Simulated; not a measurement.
# CH₆GeN₂: geometry optimisation

The task: find the minimum of CH₆GeN₂ nearest to the start.

Computed with an electronic-structure code. Level: RKS r2SCAN0-D4/def2-SVP.

**1. The system as given**

SMILES `N=[C](N)[GeH3]`, 10 atoms, charge 0, spin multiplicity 1.

Atoms are counted from 1 here; the program's logs count them from 0.

Bond lengths: N1–C2 1.289 Å, N1–H5 1.040 Å, C2–N3 1.377 Å, C2–Ge4 1.986 Å, N3–H6 1.024 Å, N3–H7 1.019 Å, Ge4–H8 1.545 Å, Ge4–H9 1.547 Å, Ge4–H10 1.560 Å. Angles: C2–N1–H5 111.5°, N1–C2–N3 128.4°, N1–C2–Ge4 114.7°, N3–C2–Ge4 116.8°, C2–N3–H6 119.3°, C2–N3–H7 120.1°, H6–N3–H7 116.3°, C2–Ge4–H8 109.1°, C2–Ge4–H9 109.1°, C2–Ge4–H10 110.4°, H8–Ge4–H9 110.1°, H8–Ge4–H10 109.4°, H9–Ge4–H10 108.7°.

As a file:

```xyz
10

N    -1.47603    0.90007   -0.15517
C    -0.26610    0.45793   -0.12499
N     0.90064    1.13951   -0.39262
Ge   -0.08510   -1.42000    0.49442
H    -1.51030    1.89470   -0.45598
H     0.85125    2.07605   -0.80320
H     1.77038    0.62805   -0.53719
H    -1.07194   -2.30932   -0.29363
H    -0.40021   -1.48784    2.00794
H     1.37071   -1.93046    0.26334
```

**2. Relaxation**

The input, input.yaml:

```yaml
crystal:
  periodic: [false, false, false]
  atoms:
    - { symbol: "N", position_ang: [-1.476029, 0.900074, -0.15517] }
    - { symbol: C, position_ang: [-0.266099, 0.457932, -0.124994] }
    - { symbol: "N", position_ang: [0.900641, 1.139511, -0.392624] }
    - { symbol: Ge, position_ang: [-0.085103, -1.419998, 0.494422] }
    - { symbol: H, position_ang: [-1.510299, 1.894699, -0.45598] }
    - { symbol: H, position_ang: [0.851251, 2.076048, -0.803205] }
    - { symbol: H, position_ang: [1.77038, 0.62805, -0.537194] }
    - { symbol: H, position_ang: [-1.071941, -2.30932, -0.293634] }
    - { symbol: H, position_ang: [-0.400206, -1.487839, 2.007943] }
    - { symbol: H, position_ang: [1.370705, -1.930457, 0.263336] }
basis:
  gaussian: { orbitals: def2-SVP }
hamiltonian:
  xc: { name: r2SCAN0 }
  dispersion: d4
output:
  forces: true
relax:
  f_tol: 0.003
  max_steps: 120
```

Run with:

```
> dft run input.yaml --threads 1 --pin off --max-ram 2560MiB --backend cpu --events-out ev --progress --plain --runs-dir out
```

Output:

```text
Warning: RAYON_NUM_THREADS=1 ignored (pool sized by the plan → 1); use --threads N
The last accepted step is kept in <dir> (removed where the run ends without a failure and the disk answers)
Engine: dft, aarch64-unknown-linux-gnu
Functional definition: r2SCAN0
  parameter a = 0.25
  parameter k0 = 0.174
  parameter k1 = 0.065
  parameter a1 = 4.9479
  exchange = (1 - a)*r2scan_x(k0 = k0, k1 = k1, a1 = a1) + a*exact_x
  correlation = r2scan_c
1160 factors; integrals over basis functions are off by at most 5.4e-4 eV
mean field evaluation 1: about -60613.2322 eV, gradient 5.1e1 eV
mean field evaluation 2: about -60609.9083 eV, gradient 6.2e1 eV
mean field evaluation 4: about -60618.4970 eV, gradient 3.0e0 eV
mean field evaluation 8: about -60618.5500 eV, gradient 2.0e-1 eV
mean field evaluation 16: about -60618.5501 eV, gradient 2.2e-5 eV
mean field -60618.55006299 eV, -2227.6906260859 hartree, gradient 2.2e-5 eV, S^2 0.000000; 0 other end points of the search recorded, 0 dependent functions left out
the calculation of the forces begins
reference -60618.55007111 eV, -2227.6906263841 hartree; 29, 29 occupied and 75, 75 virtual orbitals, 1160 factors
relax step   1: F+E_penalty+E_count = -60618.60301724 eV  Δ(F+E_penalty+E_count) = +0.000e0 eV  max|allowed force component| = 1.131e0 eV/Å  Δτ_max = 0.0000 Å  (26 SCF iters, accepted)
these checks for a lower state are left out or cut short: starts, cluster_reference, orbital_swaps, neighbouring_geometries, increment
1160 factors; integrals over basis functions are off by at most 5.1e-4 eV
mean field -60618.59292156 eV, -2227.6922011094 hartree, gradient 2.4e-5 eV, S^2 0.000000; 0 other end points of the search recorded, 0 dependent functions left out
the calculation of the forces begins
reference -60618.59292962 eV, -2227.6922014055 hartree; 29, 29 occupied and 75, 75 virtual orbitals, 1160 factors
relax step   2: F+E_penalty+E_count = -60618.64609109 eV  Δ(F+E_penalty+E_count) = -4.307e-2 eV  max|allowed force component| = 1.968e-1 eV/Å  Δτ_max = 0.0352 Å  (30 SCF iters, accepted)
these checks for a lower state are left out or cut short: starts, cluster_reference, orbital_swaps, neighbouring_geometries, increment
1160 factors; integrals over basis functions are off by at most 5.0e-4 eV
mean field -60618.59465746 eV, -2227.6922649025 hartree, gradient 1.2e-5 eV, S^2 0.000000; 0 other end points of the search recorded, 0 dependent functions left out
the calculation of the forces begins
reference -60618.59466551 eV, -2227.6922651982 hartree; 29, 29 occupied and 75, 75 virtual orbitals, 1160 factors
relax step   3: F+E_penalty+E_count = -60618.64785596 eV  Δ(F+E_penalty+E_count) = -1.765e-3 eV  max|allowed force component| = 3.245e-2 eV/Å  Δτ_max = 0.0081 Å  (24 SCF iters, accepted)
these checks for a lower state are left out or cut short: starts, cluster_reference, orbital_swaps, neighbouring_geometries, increment
1160 factors; integrals over basis functions are off by at most 4.9e-4 eV
mean field evaluation 32: about -60618.5946 eV, gradient 2.5e-1 eV
mean field -60618.59477801 eV, -2227.6922693327 hartree, gradient 1.6e-5 eV, S^2 0.000000; 0 other end points of the search recorded, 0 dependent functions left out
the calculation of the forces begins
reference -60618.59478606 eV, -2227.6922696285 hartree; 29, 29 occupied and 75, 75 virtual orbitals, 1160 factors
relax step   4: F+E_penalty+E_count = -60618.64797700 eV  Δ(F+E_penalty+E_count) = -1.210e-4 eV  max|allowed force component| = 1.600e-2 eV/Å  Δτ_max = 0.0027 Å  (24 SCF iters, accepted)
these checks for a lower state are left out or cut short: starts, cluster_reference, orbital_swaps, neighbouring_geometries, increment
1160 factors; integrals over basis functions are off by at most 4.9e-4 eV
mean field -60618.59483717 eV, -2227.6922715066 hartree, gradient 6.6e-6 eV, S^2 0.000000; 0 other end points of the search recorded, 0 dependent functions left out
the calculation of the forces begins
reference -60618.59484522 eV, -2227.6922718025 hartree; 29, 29 occupied and 75, 75 virtual orbitals, 1160 factors
relax step   5: F+E_penalty+E_count = -60618.64803447 eV  Δ(F+E_penalty+E_count) = -5.746e-5 eV  max|allowed force component| = 1.302e-2 eV/Å  Δτ_max = 0.0027 Å  (24 SCF iters, accepted)
these checks for a lower state are left out or cut short: starts, cluster_reference, orbital_swaps, neighbouring_geometries, increment
1160 factors; integrals over basis functions are off by at most 5.0e-4 eV
mean field -60618.59484620 eV, -2227.6922718384 hartree, gradient 1.9e-5 eV, S^2 0.000000; 0 other end points of the search recorded, 0 dependent functions left out
the calculation of the forces begins
reference -60618.59485425 eV, -2227.6922721344 hartree; 29, 29 occupied and 75, 75 virtual orbitals, 1160 factors
relax step   6: F+E_penalty+E_count = -60618.64804414 eV  Δ(F+E_penalty+E_count) = -9.672e-6 eV  max|allowed force component| = 1.701e-2 eV/Å  Δτ_max = 0.0078 Å  (23 SCF iters, accepted)
these checks for a lower state are left out or cut short: starts, cluster_reference, orbital_swaps, neighbouring_geometries, increment
1160 factors; integrals over basis functions are off by at most 4.9e-4 eV
mean field -60618.59490078 eV, -2227.6922738445 hartree, gradient 1.8e-5 eV, S^2 0.000000; 0 other end points of the search recorded, 0 dependent functions left out
the calculation of the forces begins
reference -60618.59490884 eV, -2227.6922741405 hartree; 29, 29 occupied and 75, 75 virtual orbitals, 1160 factors
relax step   7: F+E_penalty+E_count = -60618.64809703 eV  Δ(F+E_penalty+E_count) = -5.289e-5 eV  max|allowed force component| = 1.199e-2 eV/Å  Δτ_max = 0.0033 Å  (23 SCF iters, accepted)
these checks for a lower state are left out or cut short: starts, cluster_reference, orbital_swaps, neighbouring_geometries, increment
1160 factors; integrals over basis functions are off by at most 4.9e-4 eV
mean field -60618.59494081 eV, -2227.6922753154 hartree, gradient 1.8e-5 eV, S^2 0.000000; 0 other end points of the search recorded, 0 dependent functions left out
the calculation of the forces begins
reference -60618.59494887 eV, -2227.6922756114 hartree; 29, 29 occupied and 75, 75 virtual orbitals, 1160 factors
relax step   8: F+E_penalty+E_count = -60618.64813908 eV  Δ(F+E_penalty+E_count) = -4.205e-5 eV  max|allowed force component| = 4.525e-3 eV/Å  Δτ_max = 0.0072 Å  (25 SCF iters, accepted)
these checks for a lower state are left out or cut short: starts, cluster_reference, orbital_swaps, neighbouring_geometries, increment
1160 factors; integrals over basis functions are off by at most 4.9e-4 eV
mean field evaluation 64: about -60618.5950 eV, gradient 6.0e-5 eV
mean field -60618.59496930 eV, -2227.6922763624 hartree, gradient 2.3e-5 eV, S^2 0.000000; 0 other end points of the search recorded, 0 dependent functions left out
the calculation of the forces begins
reference -60618.59497736 eV, -2227.6922766585 hartree; 29, 29 occupied and 75, 75 virtual orbitals, 1160 factors
relax step   9: F+E_penalty+E_count = -60618.64816657 eV  Δ(F+E_penalty+E_count) = -2.749e-5 eV  max|allowed force component| = 6.671e-3 eV/Å  Δτ_max = 0.0127 Å  (31 SCF iters, accepted)
these checks for a lower state are left out or cut short: starts, cluster_reference, orbital_swaps, neighbouring_geometries, increment
1160 factors; integrals over basis functions are off by at most 4.9e-4 eV
mean field -60618.59497833 eV, -2227.6922766943 hartree, gradient 2.3e-5 eV, S^2 0.000000; 0 other end points of the search recorded, 0 dependent functions left out
the calculation of the forces begins
reference -60618.59498639 eV, -2227.6922769904 hartree; 29, 29 occupied and 75, 75 virtual orbitals, 1160 factors
relax step  10: F+E_penalty+E_count = -60618.64817725 eV  Δ(F+E_penalty+E_count) = -1.068e-5 eV  max|allowed force component| = 1.127e-2 eV/Å  Δτ_max = 0.0133 Å  (31 SCF iters, accepted)
these checks for a lower state are left out or cut short: starts, cluster_reference, orbital_swaps, neighbouring_geometries, increment
1160 factors; integrals over basis functions are off by at most 4.9e-4 eV
mean field -60618.59499135 eV, -2227.6922771725 hartree, gradient 9.1e-6 eV, S^2 0.000000; 0 other end points of the search recorded, 0 dependent functions left out
the calculation of the forces begins
reference -60618.59499940 eV, -2227.6922774685 hartree; 29, 29 occupied and 75, 75 virtual orbitals, 1160 factors
relax step  11: F+E_penalty+E_count = -60618.64818804 eV  Δ(F+E_penalty+E_count) = -1.079e-5 eV  max|allowed force component| = 8.542e-3 eV/Å  Δτ_max = 0.0025 Å  (24 SCF iters, accepted)
these checks for a lower state are left out or cut short: starts, cluster_reference, orbital_swaps, neighbouring_geometries, increment
1160 factors; integrals over basis functions are off by at most 4.9e-4 eV
mean field -60618.59499524 eV, -2227.6922773155 hartree, gradient 5.5e-5 eV, S^2 0.000000; 0 other end points of the search recorded, 0 dependent functions left out
the calculation of the forces begins
reference -60618.59500329 eV, -2227.6922776115 hartree; 29, 29 occupied and 75, 75 virtual orbitals, 1160 factors
relax step  12: F+E_penalty+E_count = -60618.64819162 eV  Δ(F+E_penalty+E_count) = -3.584e-6 eV  max|allowed force component| = 3.084e-3 eV/Å  Δτ_max = 0.0024 Å  (20 SCF iters, accepted)
these checks for a lower state are left out or cut short: starts, cluster_reference, orbital_swaps, neighbouring_geometries, increment
1160 factors; integrals over basis functions are off by at most 4.9e-4 eV
mean field -60618.59499657 eV, -2227.6922773646 hartree, gradient 7.2e-5 eV, S^2 0.000000; 0 other end points of the search recorded, 0 dependent functions left out
the calculation of the forces begins
reference -60618.59500463 eV, -2227.6922776606 hartree; 29, 29 occupied and 75, 75 virtual orbitals, 1160 factors
relax step  13: F+E_penalty+E_count = -60618.64819279 eV  Δ(F+E_penalty+E_count) = -1.166e-6 eV  max|allowed force component| = 1.484e-3 eV/Å  Δτ_max = 0.0027 Å  (20 SCF iters, accepted)
1160 factors; integrals over basis functions are off by at most 4.9e-4 eV
mean field evaluation 96: about -60618.5586 eV, gradient 5.4e-1 eV
mean field -60618.59499657 eV, -2227.6922773646 hartree, gradient 7.2e-5 eV, S^2 0.000000; 1 other end points of the search recorded, 0 dependent functions left out
the calculation of the forces begins
reference -60618.59500463 eV, -2227.6922776606 hartree; 29, 29 occupied and 75, 75 virtual orbitals, 1160 factors
Total energy: -60618.64820084 eV, -2227.6942325854 hartree
Atom 0 at    -1.449643     0.900373    -0.123812 Å, force     0.000263     0.001484     0.000043 eV/Å
Atom 1 at    -0.260005     0.448671    -0.114875 Å, force     0.001093     0.000136     0.000089 eV/Å
Atom 2 at     0.887031     1.122263    -0.420724 Å, force    -0.000410    -0.000020    -0.000228 eV/Å
Atom 3 at    -0.087242    -1.410872     0.493510 Å, force     0.000174    -0.000237     0.000880 eV/Å
Atom 4 at    -1.482528     1.878156    -0.424974 Å, force    -0.000798    -0.001253    -0.000200 eV/Å
Atom 5 at     0.832820     2.048781    -0.818899 Å, force     0.000131    -0.000339     0.000434 eV/Å
Atom 6 at     1.753312     0.626606    -0.544054 Å, force    -0.000293    -0.000044     0.000006 eV/Å
Atom 7 at    -1.035577    -2.288201    -0.315028 Å, force     0.000212     0.000120    -0.000375 eV/Å
Atom 8 at    -0.433301    -1.480944     1.978129 Å, force    -0.000250     0.000373    -0.000056 eV/Å
Atom 9 at     1.358431    -1.896133     0.293627 Å, force    -0.000121    -0.000221    -0.000593 eV/Å
Dipole moment:     0.613059     0.252648    -0.235810 e Å
```

Wall time 1.8 min (1 thread of Arm Neoverse V2, shared host); peak memory 0.27 GiB.

Along the way:

| step | energy from step 1 (eV) | largest force component (eV/Å) |
| --- | --- | --- |
| 1 | 0.0000 | 1.1315 |
| 2 | -0.0431 | 0.1968 |
| 3 | -0.0448 | 0.0324 |
| 4 | -0.0450 | 0.0160 |
| 5 | -0.0450 | 0.0130 |
| 6 | -0.0450 | 0.0170 |
| 7 | -0.0451 | 0.0120 |
| 8 | -0.0451 | 0.0045 |
| 9 | -0.0451 | 0.0067 |
| 10 | -0.0452 | 0.0113 |
| 11 | -0.0452 | 0.0085 |
| 12 | -0.0452 | 0.0031 |
| 13 | -0.0452 | 0.0015 |

Close pairs (by a distance rule), those that changed most:

| bond | before (Å) | after (Å) | change (Å) |
| --- | --- | --- | --- |
| Ge4–H10 | 1.560 | 1.538 | -0.022 |
| C2–Ge4 | 1.986 | 1.964 | -0.022 |
| Ge4–H9 | 1.547 | 1.526 | -0.021 |
| Ge4–H8 | 1.545 | 1.524 | -0.021 |
| N1–H5 | 1.040 | 1.024 | -0.016 |
| N1–C2 | 1.289 | 1.273 | -0.016 |
| N3–H6 | 1.024 | 1.010 | -0.014 |
| N3–H7 | 1.019 | 1.006 | -0.014 |

**3. Results**

| quantity | value |
| --- | --- |
| energy gained | 0.0452 eV |
| root mean square move | 0.037 Å |
| dipole moment | 3.38 D |

What this shows: Bond lengths: N1–C2 1.273 Å, N1–H5 1.024 Å, C2–N3 1.365 Å, C2–Ge4 1.964 Å, N3–H6 1.010 Å, N3–H7 1.006 Å, Ge4–H8 1.524 Å, Ge4–H9 1.526 Å, Ge4–H10 1.538 Å. Angles: C2–N1–H5 111.8°, N1–C2–N3 127.5°, N1–C2–Ge4 114.9°, N3–C2–Ge4 117.6°, C2–N3–H6 119.7°, C2–N3–H7 120.5°, H6–N3–H7 116.7°, C2–Ge4–H8 109.0°, C2–Ge4–H9 109.0°, C2–Ge4–H10 109.9°, H8–Ge4–H9 110.4°, H8–Ge4–H10 109.5°, H9–Ge4–H10 109.0°. No frequencies were computed here.
